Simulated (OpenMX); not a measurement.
Write an ASE script for OpenMX 3.8.5 that does the following.

```
Task                : single point
Functional          : PBE
Dispersion          : D4
Potentials or basis : OpenMX 2013 PBE set, Cu6.0H-s3p2d2, F6.0-s2p2d1, grid cutoff 500 Ry
k mesh              : 9 × 9 × 7
Occupations         : fermi-dirac, width 0.05 eV
Spin                : no spin polarisation
Mixing scheme       : rmm-diisk
SCF threshold       : 1e-08 Ha
Solver              : band
Max SCF cycles      : 100
```

The structure of CuF lies in CuF.xyz:

```xyz
2
Lattice="2.4710065500 0.0000000000 0.0000000000 0.0000000000 2.4710065500 0.0000000000 0.0000000000 0.0000000000 3.4165013900" Properties=species:S:1:pos:R:3 pbc="T T T"
Cu     0.0000000000      0.0000000000      0.0000000000
F      1.2355032750      1.2355032750      1.7082506950
```

The cell was built by a generator and needn't be a form met in nature.

One way to write it, as run:

run.py

```python
from ase.io import read
from ase.calculators.openmx import OpenMX
from ase.calculators.mixing import SumCalculator
from dftd4.ase import DFTD4

atoms = read('CuF.xyz')

def calculator():
    omx = OpenMX(
        label='CuF',
        command='openmx',
        nohup=True,
        xc='GGA-PBE',
        kpts=(9, 9, 7),
        system_currentdirectory='./',
        data_path='./DFT_DATA13',
        level_of_fileout=1,
        definition_of_atomic_species=[['Cu', 'Cu6.0H-s3p2d2', 'Cu_PBE13H'], ['F', 'F6.0-s2p2d1', 'F_PBE13']],
        atoms_speciesandcoordinates_unit='Ang',
        atoms_speciesandcoordinates=[['1', 'Cu', '0', '0', '0', 9.5, 9.5], ['2', 'F', '0', '0', '0', 3.5, 3.5]],
        scf_spinpolarization='off',
        scf_electronictemperature=580.226,
        scf_energycutoff=500.0,
        scf_maxiter=100,
        scf_eigenvaluesolver='band',
        scf_mixing_type='rmm-diisk',
        scf_init_mixing_weight=0.05,
        scf_min_mixing_weight=0.001,
        scf_max_mixing_weight=0.3,
        scf_mixing_history=25,
        scf_mixing_startpulay=8,
        scf_criterion=1e-08,
    )
    return SumCalculator([omx, DFTD4(method='pbe')])

atoms.calc = calculator()
print('stress_eV_A3', atoms.get_stress().round(8).tolist())
print('forces_eV_A', atoms.get_forces().round(6).tolist())
print('energy_eV', round(atoms.get_potential_energy(), 6))
print('dispersion_eV', round(atoms.calc.mixer.calcs[1].get_potential_energy(atoms), 6))
```

Potentials or basis: OpenMX 2013 PBE set, Cu6.0H-s3p2d2, F6.0-s2p2d1, grid cutoff 500 Ry.

The run is started by

```console
$ python run.py > run.log
```

Results of the run:

```json
{"Pressure": "3.1 GPa", "Largest force": "0.056 eV/Å", "Band gap on the k mesh": "none (metal or under the smearing width)", "Mulliken charges": "Cu +0.39; F -0.39 e", "Dispersion energy per atom": "-0.273 eV"}
```

Caveat: Mulliken charges move with the basis; the basis of atomic orbitals isn't converged, which shifts pressures, moduli and gaps; the run has no spin polarisation; semilocal functionals often make such compounds metallic where correlation or magnetic order opens a gap, which also shifts bond lengths; pairwise dispersion overbinds metals, which lowers pressure and volume.

Wall time 61 s on 1 thread of Arm Neoverse V2, with other jobs on the host, peak memory 0.6 GiB.
